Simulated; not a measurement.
# BaAu3: a trial structure relaxed, part 3 of 3

Where does this trial cell of BaAu3 go when cell and atoms are let free?

DFT PBE, scalar-relativistic, plane waves, PAW. The steps go on from the part before.

## 4. Another rough relaxation

The end of the coarse run is made exact in the group found at a tolerance of 0.06 Å and reduced to its primitive cell.

input.yaml

```yaml
crystal:
  lattice:
    - [3.688708033, 0.0, 0.0]
    - [0.0, 3.688708033, 0.0]
    - [0.0, 0.0, 7.195225668]
  atoms:
    - { symbol: Ba, position: [0.0, 0.0, 0.0] }
    - { symbol: Au, position: [0.5, 0.5, 0.695606729] }
    - { symbol: Au, position: [0.0, 0.0, 0.5] }
    - { symbol: Au, position: [0.5, 0.5, 0.304393271] }
basis:
  ecutwfc: 420
kpoints:
  mp_grid: { grid: [6, 6, 4] }
hamiltonian:
  xc: pbe
scf:
  occupations: { method: gaussian, width: 0.1 }
  lower_state_search: "off"
output:
  forces: true
  stress: true
  eigenvalues: true
relax:
  adjacent_minimum: "off"
  f_tol: 0.04
  max_steps: 70
  cell: { stress_tol: 0.4 }
```

The run is started by

```
dft run input.yaml --threads 1 --pin off --max-ram 2048MiB --backend cpu --events-out ev --progress --plain --runs-dir out
```

Log, shortened:

```text
[...]
relax step   5: F+E_penalty+E_count = -45398.88935237 eV  Δ(F+E_penalty+E_count) = -1.196e-4 eV  max|allowed force component| = 2.926e-2 eV/Å  Δτ_max = 0.0000 Å  P = -0.128 GPa  Ω = 98.854 Å³  stress off target by 1.87e-1 GPa  SCF on the basis re-selected at this cell (its energy is not [...]
SCF converged after 4 iterations
Free energy (F): -45398.889352 eV
[...]
E sigma→0 (E₀):  -45398.883504 eV
[...]
    - [3.7532887315220997, 1.5414062169643447e-34, -9.248437301786069e-34]
    - [7.707031084821724e-34, 3.7532887315220997, -9.633788856027155e-34]
    - [-2.1046761723962233e-33, -1.879175153925199e-33, 7.01731713296302]
  atoms:
    - { symbol: Ba, position: [-4.826058714450411e-34, 5.901837494989607e-35, 1.2054684286636103e-19] }
    - { symbol: Au, position: [0.5, 0.5, 0.6983341162237223] }
    - { symbol: Au, position: [-3.3446082745633875e-34, 7.217322655859864e-35, 0.5] }
    - { symbol: Au, position: [0.5, 0.5, 0.3016658837762779] }
```

Wall time 41 s (1 thread of Arm Neoverse V1, shared host); peak memory 0.41 GiB.

## 5. Relaxation on the finer mesh

The end of the coarse run is made exact in the group found at a tolerance of 0.06 Å and reduced to its primitive cell.

input.yaml

```yaml
crystal:
  lattice:
    - [3.7532887315, 0.0, 0.0]
    - [0.0, 3.7532887315, 0.0]
    - [0.0, 0.0, 7.017317133]
  atoms:
    - { symbol: Ba, position: [0.0, 0.0, 0.0] }
    - { symbol: Au, position: [0.5, 0.5, 0.6983341162] }
    - { symbol: Au, position: [0.0, 0.0, 0.5] }
    - { symbol: Au, position: [0.5, 0.5, 0.3016658838] }
basis:
  ecutwfc: 420
kpoints:
  mp_grid: { grid: [12, 12, 8] }
hamiltonian:
  xc: pbe
scf:
  occupations: { method: gaussian, width: 0.1 }
output:
  forces: true
  stress: true
  eigenvalues: true
relax:
  adjacent_minimum: "off"
  f_tol: 0.01
  max_steps: 80
  cell: { stress_tol: 0.05 }
```

The run is started by

```
dft run input.yaml --threads 1 --pin off --max-ram 2048MiB --backend cpu --events-out ev --progress --plain --runs-dir out
```

Log, shortened:

```text
Warning: RAYON_NUM_THREADS=1 ignored (pool sized by the plan → 1); use --threads N
[...]
[... 4 set-up lines as earlier in the session ...]
[...]
Crystal: 4 atoms, lattice volume = 98.854 Å³
[...]
  cell:  # Å, volume = 98.6422 Å³
    - [3.7525413983609517, -1.5633424092341815e-34, -1.3679246080799087e-33]
    - [-1.5633424092341815e-34, 3.7525413983609517, 5.471698432319635e-34]
    - [-2.5575332663243184e-33, 1.0230133065297274e-33, 7.005055354529877]
  atoms:
    - { symbol: Ba, position: [5.562263168136396e-35, -1.9918915399407365e-36, 7.7251900686295e-21] }
    - { symbol: Au, position: [0.5, 0.5, 0.6977929616583247] }
    - { symbol: Au, position: [-1.4722458727914165e-34, 1.1650686365691018e-36, 0.5] }
    - { symbol: Au, position: [0.5, 0.5, 0.30220703834167517] }
```

Run time: 2.3 min. Hardware: 1 thread of Arm Neoverse V1, shared host; peak memory 0.65 GiB.

Relaxation path:

| step | E - E(step 1) (eV/cell) | largest force component (eV/Å) | pressure (GPa) | volume (Å³) |
| --- | --- | --- | --- | --- |
| 1 | 0.0000 | 0.0492 | -0.18 | 98.85 |
| 2 | -0.0004 | 0.0181 | 0.07 | 98.55 |
| 3 | -0.0004 | 0.0005 | 0.00 | 98.64 |
| 4 | -0.0004 | 0.0005 | 0.00 | 98.64 |

Step 1 is the start. Step 4 repeats the geometry before it on a plane-wave basis chosen anew for that cell, so its energy need not be comparable with the rows above.

|  | before | after | change |
| --- | --- | --- | --- |
| a (Å) | 3.753 | 3.753 | 0.0 % |
| b (Å) | 3.753 | 3.753 | 0.0 % |
| c (Å) | 7.017 | 7.005 | -0.2 % |
| volume (Å³/atom) | 24.71 | 24.66 | -0.2 % |
| shortest distance (Å) | 2.784 | 2.771 | -0.4 % |
| space group (0.01 Å) | P4/mmm | P4/mmm | same |

Forces and stress were held to the start's 16 operations: a distortion of lower symmetry was not tested.

## 6. Summary of results

This closing draws on all 3 parts. Changes of volume or cell count from the first structure of part 1.

| quantity | value |
| --- | --- |
| symmetry at the end (tolerance 0.05 Å) | space group P4/mmm (No. 123) |
| conventional cell | a = 3.753 Å, b = 3.753 Å, c = 7.005 Å, α = 90.00°, β = 90.00°, γ = 90.00° |
| volume | 24.66 Å³/atom |
| energy over the elements | -0.35 eV/atom |
| gap on the mesh | none (metal) |

In words: The space group P4/mmm (No. 123) is kept, and the volume per atom shrinks by 11.8 % from the first guess. It lies below the elements, which doesn't yet make it stable: competing phases were not computed in this session. No finished test with a distortion of lower symmetry is shown, so the end may be a saddle point. The runs treat Au without spin-orbit coupling.
